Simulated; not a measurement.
I need a surface slab of ZrH2, space group Fm-3m. Use the program, Python API. Use (first run): PBEsol, PAW, the default cutoff (420 eV here), 6×6×1 k-points, Fermi-Dirac smearing of 0.1 eV.

`zrh2.cif`
```cif
data_ZrH2
_cell_length_a 3.407159
_cell_length_b 3.407159
_cell_length_c 3.407159
_cell_angle_alpha 60.00000
_cell_angle_beta 60.00000
_cell_angle_gamma 60.00000
_symmetry_space_group_name_H-M 'P 1'
_symmetry_Int_Tables_number 1
loop_
_symmetry_equiv_pos_as_xyz
'x, y, z'
loop_
_atom_site_label
_atom_site_type_symbol
_atom_site_fract_x
_atom_site_fract_y
_atom_site_fract_z
Zr1 Zr    0.000000    0.000000    0.000000
H2 H    0.750000    0.750000    0.750000
H3 H    0.250000    0.250000    0.250000
```

`slab_zrh2.py`
```python
import dft as az
from ase.build import surface
from ase.io import read
import numpy as np

atoms = read("zrh2.cif")
slab = surface(atoms, (0, 1, 0), 3, vacuum=7.0)
slab.pbc = (True, True, False)

print(slab.get_chemical_formula(), "area {:.3f} A^2, cell height {:.2f} A".format(np.linalg.norm(np.cross(slab.cell[0], slab.cell[1])), slab.cell[2, 2]))


def common(structure):
    return (
        az.Crystal.from_ase(structure).calculation()
        .scf(tolerance=1e-08)
        .occupations("fermi_dirac")
        .functional("pbesol")
    )


setup = common(slab)
setup = setup.kpoints(6, 6, 1)
setup = setup.relax(force_tolerance=0.03, max_steps=30)
result = setup.run()
rep = result.report

print(f"slab free energy {rep['free_energy_ev']:.4f} eV, Fermi level {rep['fermi_energy_ev']:.3f} eV")

bulk = common(atoms).kpoints(8, 8, 8).run().report
excess = rep["free_energy_ev"] - bulk["free_energy_ev"] * len(slab) / len(atoms)
area = np.linalg.norm(np.cross(slab.cell[0], slab.cell[1]))
print(f"mean surface energy {excess / (2 * area) * 16.02177:.3f} J/m^2 ({1000 * excess / (2 * area):.1f} meV/A^2)")

print("atom   z before  z after (A)")
for atom, site in zip(slab, result.lattice.sites):
    print(f"{atom.symbol:3s} {atom.z:9.3f} {site.position_ang[2]:9.3f}")
```

```console
$ python slab_zrh2.py
H6Zr3 area 10.053 A^2, cell height 21.65 A
DeckWarning: crystal.periodic: the lattice vector that does not repeat stood 0.000° off the slab's normal, 21.650 Å along it as the deck builds it. The run solves the slab on a vector along the [...]
DeckWarning: basis.ecutwfc = 420 eV, auto-derived from the records' recommended cutoffs: set by Zr (normal level)
slab free energy -12481.6009 eV, Fermi level -5.575 eV
mean surface energy 3.157 J/m^2 (197.1 meV/A^2)
atom   z before  z after (A)
Zr      7.000     7.067
H       9.086     9.079
H       7.695     7.694
Zr      9.782     9.793
H      11.868    11.905
H      10.477    10.395
Zr     12.564    12.634
H      14.650    14.466
H      13.259    13.351
```
(Warnings from the package without file and line, shortened.)

Caveats:
- Absolute energies stand on the zero of these potentials, so only differences at equal settings mean something. A total without «per atom» is that of the cell as typed.
- The mesh is modest for a metal, so energies can be off by several to tens of meV an atom and pressures by half a GPa or more; differences at equal mesh fare better.
- Only differences from the Fermi energy are physical; the zero of the scale is a convention.
- This cell is a computed structure, which may not be the phase found in nature.
- The slab is thin and cut from the structure as given; a cut can leave two unlike or polar faces, and the surface energy is then their mean. Miller indices refer to the vectors of the cell as typed, and the lattice isn't relaxed for this functional, so relaxation and surface energy can hold strain.
- Wall time of the script: 31 s on 1 thread of AMD EPYC 7R13 Processor (Zen 3), on a shared host, peak memory 0.64 GiB.

(Lines on the test bed's own set-up are left out of the output.)
